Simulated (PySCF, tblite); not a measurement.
# C₄H₁₃B₃O₂: geometry, infrared bands and NMR shifts

Aim: predict the infrared bands and NMR shifts of C₄H₁₃B₃O₂ (`BOB(BC)OC(C)C`).

The runs use tblite 0.8.0 and PySCF 2.14.0, with density-fitted response routines of our own; the level of theory stands in each step. All values are computed, except where a source is named. Atoms count from 0, in the outputs and in this text.

## (1) The molecule as given

22 atoms, charge 0, multiplicity 1; geometry from: force field or distance geometry start.

Bonds of the start (Å): B0–O1 1.45, O1–B2 1.46, B2–B3 1.67, B3–C4 1.58, B2–O5 1.47, O5–C6 1.38, C6–C7 1.51, C6–C8 1.52, B0–H9 1.19, B0–H10 1.20, B3–H11 1.20, C4–H12 1.10, C4–H13 1.14, C4–H14 1.12, C6–H15 1.12, C7–H16 1.10, C7–H17 1.10, C7–H18 1.12, C8–H19 1.11, C8–H20 1.11, C8–H21 1.10.

## (2) Relaxing the molecule with GFN2-xTB

Job settings and geometry (Å):

```
{"job": {"kind": "relax", "xc": "GFN2-xTB", "basis": "xTB"}, "charge": 0, "multiplicity": 1}
B     -1.931600    -2.091800     0.010700
O     -0.585800    -1.556900    -0.005600
B     -0.689700    -0.104200    -0.124400
B     -2.108700     0.564700     0.449800
C     -2.993300     1.492200    -0.474500
O      0.514000     0.635400     0.274300
C      1.688800     0.000600    -0.074000
C      2.593900     0.779300    -0.991800
C      2.529400    -0.409000     1.127800
H     -2.698800    -1.877700    -0.869700
H     -2.251400    -3.027100     0.691800
H     -2.703300    -0.042900     1.292900
H     -4.008800     1.095700    -0.608200
H     -2.475100     1.556400    -1.484600
H     -3.023300     2.504400     0.004100
H      1.394400    -0.953100    -0.578900
H      2.046500     1.033300    -1.914900
H      2.913400     1.723300    -0.515100
H      3.514200     0.181000    -1.221000
H      3.577400    -0.473000     0.775200
H      2.469800     0.374700     1.914300
H      2.217700    -1.385700     1.519200
```

Run with:

```console
$ OMP_NUM_THREADS=1 python probes_run.py task.json out
```

One launch serves the whole session: the jobs run in the order shown.

Standard output:

```text
step      E/eV     max force
  0    -736.22064    4.180
  1    -736.92774    2.724
  2    -737.35183    2.409
  3    -737.53040    1.039
  4    -737.65730    0.675
  5    -737.71259    0.717
  6    -737.80880    0.574
  7    -737.85538    0.475
  8    -737.90358    0.486
  9    -737.93997    0.524
 10    -737.97390    0.419
 11    -737.99756    0.328
 12    -738.01508    0.302
 13    -738.02988    0.317
 14    -738.04343    0.281
 15    -738.05315    0.248
 16    -738.06152    0.234
 17    -738.07093    0.214
 18    -738.08252    0.279
 19    -738.09709    0.287
 20    -738.11483    0.290
 21    -738.13450    0.349
 22    -738.15363    0.327
 23    -738.17041    0.255
 24    -738.18544    0.275
 25    -738.20060    0.308
 26    -738.21546    0.267
 27    -738.22850    0.240
 28    -738.23950    0.294
 29    -738.24905    0.365
 30    -738.26158    0.379
 31    -738.27679    0.400
 32    -738.28696    0.171
 33    -738.29374    0.165
 34    -738.30029    0.183
 35    -738.30657    0.238
 36    -738.31231    0.206
 37    -738.31789    0.141
 38    -738.32230    0.155
 39    -738.32554    0.183
 40    -738.32998    0.194
 41    -738.33327    0.127
 42    -738.33630    0.132
 43    -738.33925    0.132
 44    -738.34241    0.122
 45    -738.34541    0.102
 46    -738.34835    0.126
 47    -738.35152    0.133
 48    -738.35482    0.138
 49    -738.35758    0.114
 50    -738.35891    0.177
 51    -738.36098    0.087
 52    -738.36237    0.099
 53    -738.36404    0.092
 54    -738.36510    0.080
 55    -738.36624    0.062
 56    -738.36716    0.063
 57    -738.36820    0.069
 58    -738.36917    0.091
 59    -738.37016    0.086
 60    -738.37121    0.067
 61    -738.37249    0.071
 62    -738.37394    0.077
 63    -738.37524    0.092
 64    -738.37622    0.081
 65    -738.37700    0.064
 66    -738.37770    0.071
 67    -738.37847    0.064
 68    -738.37928    0.074
 69    -738.38003    0.057
 70    -738.38071    0.054
 71    -738.38126    0.055
 72    -738.38166    0.060
 73    -738.38195    0.054
 74    -738.38221    0.038
 75    -738.38248    0.036
 76    -738.38278    0.043
 77    -738.38311    0.048
 78    -738.38342    0.037
 79    -738.38369    0.031
 80    -738.38392    0.030
 81    -738.38412    0.031
 82    -738.38430    0.029
 83    -738.38446    0.028
 84    -738.38460    0.032
 85    -738.38475    0.031
 86    -738.38497    0.039
 87    -738.38523    0.046
 88    -738.38549    0.034
 89    -738.38568    0.035
 90    -738.38581    0.030
 91    -738.38592    0.024
 92    -738.38604    0.023
 93    -738.38616    0.030
 94    -738.38627    0.026
 95    -738.38636    0.021
 96    -738.38644    0.020
 97    -738.38652    0.026
 98    -738.38663    0.023
 99    -738.38675    0.024
100    -738.38686    0.027
101    -738.38698    0.026
102    -738.38709    0.022
103    -738.38721    0.020
104    -738.38735    0.022
105    -738.38749    0.026
106    -738.38761    0.023
107    -738.38770    0.020
108    -738.38778    0.021
109    -738.38786    0.022
110    -738.38797    0.024
111    -738.38809    0.028
112    -738.38822    0.030
113    -738.38835    0.028
114    -738.38848    0.025
115    -738.38861    0.029
116    -738.38871    0.022
117    -738.38878    0.020
118    -738.38882    0.015
119    -738.38885    0.009
```

Relaxation path: (not every step is listed)

```
step  energy from step 0 (eV)  largest force (eV/Å)
   0                   0.0000                4.1803
   1                  -0.7071                2.7240
   2                  -1.1312                2.4092
   3                  -1.3098                1.0387
   4                  -1.4367                0.6748
   5                  -1.4919                0.7168
   6                  -1.5882                0.5740
   7                  -1.6347                0.4748
   8                  -1.6829                0.4860
  18                  -1.8619                0.2788
  28                  -2.0189                0.2937
  38                  -2.1017                0.1553
  48                  -2.1342                0.1381
  58                  -2.1485                0.0908
  68                  -2.1586                0.0742
  78                  -2.1628                0.0366
  88                  -2.1649                0.0341
  98                  -2.1660                0.0230
 108                  -2.1671                0.0211
 114                  -2.1678                0.0251
 115                  -2.1680                0.0292
 116                  -2.1681                0.0218
 117                  -2.1681                0.0200
 118                  -2.1682                0.0147
 119                  -2.1682                0.0095
```

Distances of close pairs at the start and the end, largest changes first:

| bond | before (Å) | after (Å) | change (Å) |
| --- | --- | --- | --- |
| B0–O1 | 1.448 | 1.297 | -0.152 |
| O1–B2 | 1.461 | 1.336 | -0.125 |
| B2–O5 | 1.468 | 1.365 | -0.103 |
| C4–H13 | 1.137 | 1.087 | -0.050 |
| O5–C6 | 1.380 | 1.420 | +0.040 |
| C7–H18 | 1.121 | 1.087 | -0.034 |
| C4–H14 | 1.120 | 1.088 | -0.032 |
| C8–H20 | 1.112 | 1.088 | -0.024 |

The final coordinates are the input of the step that follows.

## (3) Vibrational analysis with GFN2-xTB

Job settings and geometry (Å):

```
{"job": {"kind": "ir", "xc": "GFN2-xTB", "basis": "xTB"}, "charge": 0, "multiplicity": 1}
B     -1.236434    -2.491959    -0.330455
O     -1.058115    -1.250948     0.000486
B     -0.854431     0.042785     0.266138
B     -2.144157     1.049420     0.692300
C     -3.045959     1.768987    -0.377524
O      0.404102     0.565785     0.196100
C      1.562135    -0.184501    -0.138703
C      2.436926     0.669693    -1.053745
C      2.303601    -0.567783     1.141575
H     -1.466343    -2.776964    -1.457896
H     -1.170498    -3.336869     0.496729
H     -2.459186     1.195214     1.815544
H     -3.941295     1.155563    -0.501084
H     -2.598482     1.872341    -1.362618
H     -3.399828     2.746824    -0.056045
H      1.268317    -1.102189    -0.670369
H      1.874960     0.967909    -1.935351
H      2.755012     1.566123    -0.527531
H      3.313319     0.107046    -1.364823
H      3.195797    -1.140669     0.902056
H      2.591456     0.330663     1.682757
H      1.658692    -1.167085     1.780043
```

Standard output:

```text
mode    cm-1     km/mol
  1     -14.1      0.06
  2      36.4      0.52
  3      53.1      3.30
  4      64.8      0.37
  5      82.7      0.95
  6      87.8      1.30
  7     133.9      0.37
  8     175.1      0.47
  9     179.6      0.01
 10     209.2      0.73
 11     243.6      1.86
 12     316.8      0.28
 13     330.5      1.94
 14     409.1      2.30
 15     439.3      4.70
 16     468.8      6.28
 17     552.7     28.19
 18     585.4      5.58
 19     665.4      7.96
 20     769.6    125.73
 21     847.2      5.66
 22     868.6      1.99
 23     886.6    115.09
 24     938.4      0.33
 25     950.0      1.72
 26     957.0     60.85
 27     970.3      0.28
 28    1005.2     42.13
 29    1034.5     54.34
 30    1117.7    160.09
 31    1143.9     32.49
 32    1145.1     47.94
 33    1170.1    306.46
 34    1175.8      7.14
 35    1238.4     21.39
 36    1318.3     14.89
 37    1327.6      9.36
 38    1367.7     27.89
 39    1391.4     10.43
 40    1403.6      4.39
 41    1470.8      5.08
 42    1475.5      0.94
 43    1484.6      2.39
 44    1488.3      0.75
 45    1495.4      2.66
 46    1499.6      3.57
 47    1537.0    429.18
 48    2486.4    226.92
 49    2499.4    222.66
 50    2594.3    139.90
 51    2861.6     53.20
 52    2977.0     15.67
 53    3020.2     31.82
 54    3034.7      8.44
 55    3037.1      9.91
 56    3039.4     32.35
 57    3039.8      1.79
 58    3041.6     67.00
 59    3042.5     52.64
 60    3046.1     28.74
```

The strongest bands and the atoms that carry them (share of the mass-weighted mode):

| cm⁻¹ | km/mol | atoms |
| --- | --- | --- |
| 770 | 125.7 | B3 29 %, H12 24 %, H11 14 %, C4 12 % |
| 887 | 115.1 | H9 36 %, H10 36 %, B0 26 % |
| 1118 | 160.1 | B3 30 %, H11 26 %, B2 12 % |
| 1170 | 306.5 | B2 37 %, O5 33 %, C6 12 % |
| 1537 | 429.2 | O1 56 %, B0 34 % |
| 2486 | 226.9 | H9 85 % |
| 2499 | 222.7 | H10 87 % |
| 2594 | 139.9 | H11 92 % |

## (4) Nuclear shieldings: PBE0/pcSseg-1

Same as in step 3 but for these lines:

```diff
@@ -1,2 +1,2 @@
-{"job": {"kind": "ir", "xc": "GFN2-xTB", "basis": "xTB"}, "charge": 0, "multiplicity": 1}
+{"job": {"kind": "nmr", "xc": "PBE0", "basis": "pcSseg-1"}, "charge": 0, "multiplicity": 1}
 B     -1.236434    -2.491959    -0.330455
```

Level: GIAO PBE0/pcSseg-1 NMR shielding, non-relativistic, gas phase.

Standard output:

```text
coarse grid: 17840 points
cycle   1  E = -384.6202281248  dE =  9.077e-01  |g| = 8.557e-01  |ddm| = 3.918e+00
cycle   2  E = -384.4751653448  dE =  1.451e-01  |g| = 1.239e+00  |ddm| = 1.471e+00
cycle   3  E = -384.7611120110  dE = -2.859e-01  |g| = 1.273e-01  |ddm| = 9.697e-01
cycle   4  E = -384.7642325601  dE = -3.121e-03  |g| = 3.821e-02  |ddm| = 1.063e-01
cycle   5  E = -384.7645755115  dE = -3.430e-04  |g| = 6.091e-03  |ddm| = 3.253e-02
cycle   6  E = -384.7645844063  dE = -8.895e-06  |g| = 2.029e-03  |ddm| = 7.277e-03
final grid: 170712 points
cycle   7  E = -384.8356172562  dE = -5.815e-05  |g| = 1.410e-02  |ddm| = 3.367e-02
cycle   8  E = -384.8355812031  dE =  3.605e-05  |g| = 2.018e-02  |ddm| = 2.033e-02
cycle   9  E = -384.8356566049  dE = -7.540e-05  |g| = 1.813e-03  |ddm| = 1.242e-02
cycle  10  E = -384.8356573160  dE = -7.111e-07  |g| = 3.094e-04  |ddm| = 1.658e-03
cycle  11  E = -384.8356573332  dE = -1.720e-08  |g| = 1.609e-04  |ddm| = 3.637e-04
cycle  12  E = -384.8356573377  dE = -4.504e-09  |g| = 4.849e-05  |ddm| = 1.317e-04
cycle  13  E = -384.8356573381  dE = -4.860e-10  |g| = 9.030e-06  |ddm| = 3.835e-05
converged SCF energy = -384.8356573381

GIAO shielding tensors (ppm)
atom      isotropic    diamagn.    paramagn.     s11        s22        s33       span
  0 B       59.821     196.643    -136.822     12.388     56.566    110.509     98.120
  1 O       52.751     394.272    -341.521    -87.278     47.450    198.082    285.360
  2 B       72.917     200.235    -127.318     39.113     74.605    105.034     65.921
  3 B        1.784     195.306    -193.522    -89.364    -43.372    138.089    227.453
  4 C      168.767     251.485     -82.719    134.712    174.361    197.226     62.514
  5 O      166.253     399.676    -233.422     57.686    154.309    286.764    229.079
  6 C      120.464     242.135    -121.672     85.205    120.045    156.141     70.937
  7 C      160.396     247.272     -86.877    142.830    152.090    186.267     43.436
  8 C      159.231     248.564     -89.333    140.154    151.240    186.300     46.146
  9 H       26.324      31.518      -5.194     25.567     26.177     27.229      1.662
 10 H       26.332      31.024      -4.692     25.467     26.266     27.263      1.796
 11 H       22.676      30.881      -8.204     13.748     26.528     27.754     14.006
 12 H       31.082      28.231       2.851     26.664     29.549     37.033     10.369
 13 H       29.940      32.677      -2.736     26.609     29.978     33.234      6.625
 14 H       29.917      27.938       1.979     26.627     27.892     35.233      8.606
 15 H       27.123      33.693      -6.571     23.801     28.228     29.339      5.538
 16 H       30.277      30.890      -0.612     26.106     28.292     36.434     10.328
 17 H       30.269      30.215       0.054     27.414     28.578     34.813      7.399
 18 H       30.657      29.271       1.385     26.676     28.295     36.999     10.323
 19 H       30.684      29.565       1.120     26.698     28.218     37.137     10.438
 20 H       30.359      30.522      -0.163     27.510     28.562     35.006      7.497
 21 H       30.339      31.463      -1.124     26.015     29.129     35.874      9.859
```

Run time: 44 s. Hardware: 1 thread of Arm Neoverse V2, shared host; peak memory 1.1 GiB.

Shifts follow as δ = σ(reference) − σ, with reference shieldings (ppm) from runs at the same level and on the same kind of geometry: 1H TMS 31.72, 13C TMS 186.9, 17O H2O 336.1, 11B BF3·OEt2 100.1. The references are single molecules in the gas phase, so shifts against H2O, NH3, PH3, H3PO4 or CFCl3 are not on the usual liquid scales and can be off by tens of ppm. Atoms listed in one row are averaged.

```
                       atoms                              environment  σ (ppm)  δ (ppm)  δ scaled to CDCl3
                          C6                       sp3 CH bonded to O    120.5     66.5               63.0
                      C7, C8                            methyl carbon    159.8     27.1               24.5
                          C4                methyl carbon bonded to B    168.8     18.2               15.8
                         H11       hydrogen on a boron bonded to C, B    22.68     9.04                  –
                     H9, H10          hydrogen on a boron bonded to O    26.33     5.39                  –
                         H15        hydrogen on an sp3 CH bonded to O    27.12     4.59               4.44
               H12, H13, H14  hydrogen on a methyl carbon bonded to B    30.31     1.40               1.43
H16, H17, H18, H19, H20, H21              hydrogen on a methyl carbon    30.43     1.29               1.32
                          B3                  boron bonded to C, B, H      1.8     98.3                  –
                          B0                   boron bonded to O, 2 H     59.8     40.2                  –
                          B2                   boron bonded to B, 2 O     72.9     27.2                  –
                          O1                     oxygen bonded to 2 B     52.8    283.3                  –
                          O5                    oxygen bonded to C, B    166.3    169.8                  –
```

The scaled column applies a straight-line fit of computed shieldings to shifts measured in CDCl3 (root-mean-square error 0.16 ppm for H, 1.9 ppm for C).

The run also stored atomic charges by several schemes (e):

```
 atoms  Mulliken    IAO  Hirshfeld  ESP fit
    B0      0.23   0.16       0.18     0.35
    O1     -0.38  -0.34      -0.17    -0.22
    B2      0.54   0.37       0.19     0.14
    B3      0.05   0.07       0.13     0.52
    C4     -0.52  -0.56      -0.19    -0.59
    O5     -0.51  -0.40      -0.17    -0.46
    C6     -0.09   0.11       0.06     0.67
C7, C8     -0.22  -0.42      -0.12    -0.67
```

Mayer bond orders: B0–O1 1.25, O1–B2 0.97, B2–B3 1.01, B3–C4 1.06, B2–O5 1.18, O5–C6 0.83, C6–C7 1.05, C6–C8 1.04.

## (5) Outcome

```
                                                               quantity                             value
                              strongest single infrared mode (GFN2-xTB)             1537 cm⁻¹, 429 km/mol
                                           zero-point energy (GFN2-xTB)                    109.0 kcal/mol
13C shifts against TMS (PBE0/pcSseg-1, means over atoms taken as alike)              66.5, 27.1, 18.2 ppm
 1H shifts against TMS (PBE0/pcSseg-1, means over atoms taken as alike)  9.04, 5.39, 4.59, 1.40, 1.29 ppm
                            11B shifts against BF3·OEt2 (PBE0/pcSseg-1)              98.3, 40.2, 27.2 ppm
                                 17O shifts against H2O (PBE0/pcSseg-1)                  283.3, 169.8 ppm
```

Over 119 steps the energy fell by 2.168 eV; of the close pairs, B0–O1 changed most, 1.448 to 1.297 Å. The lowest mode is slightly imaginary (14i cm⁻¹), a soft motion within the noise of the Hessian, so the minimum is not strictly shown. The strongest single mode, at 1537 cm⁻¹, moves mainly O1 and B0. Unscaled tight-binding wavenumbers are off by several per cent, some by more. Its intensities can rank the bands wrongly. The most deshielded carbon is C6 (sp3 CH bonded to O), at 66.5 ppm: pulled downfield by the heteroatom. At PBE0/pcSseg-1: The largest span, 285 ppm, is at O1, where the paramagnetic term is -342 ppm.
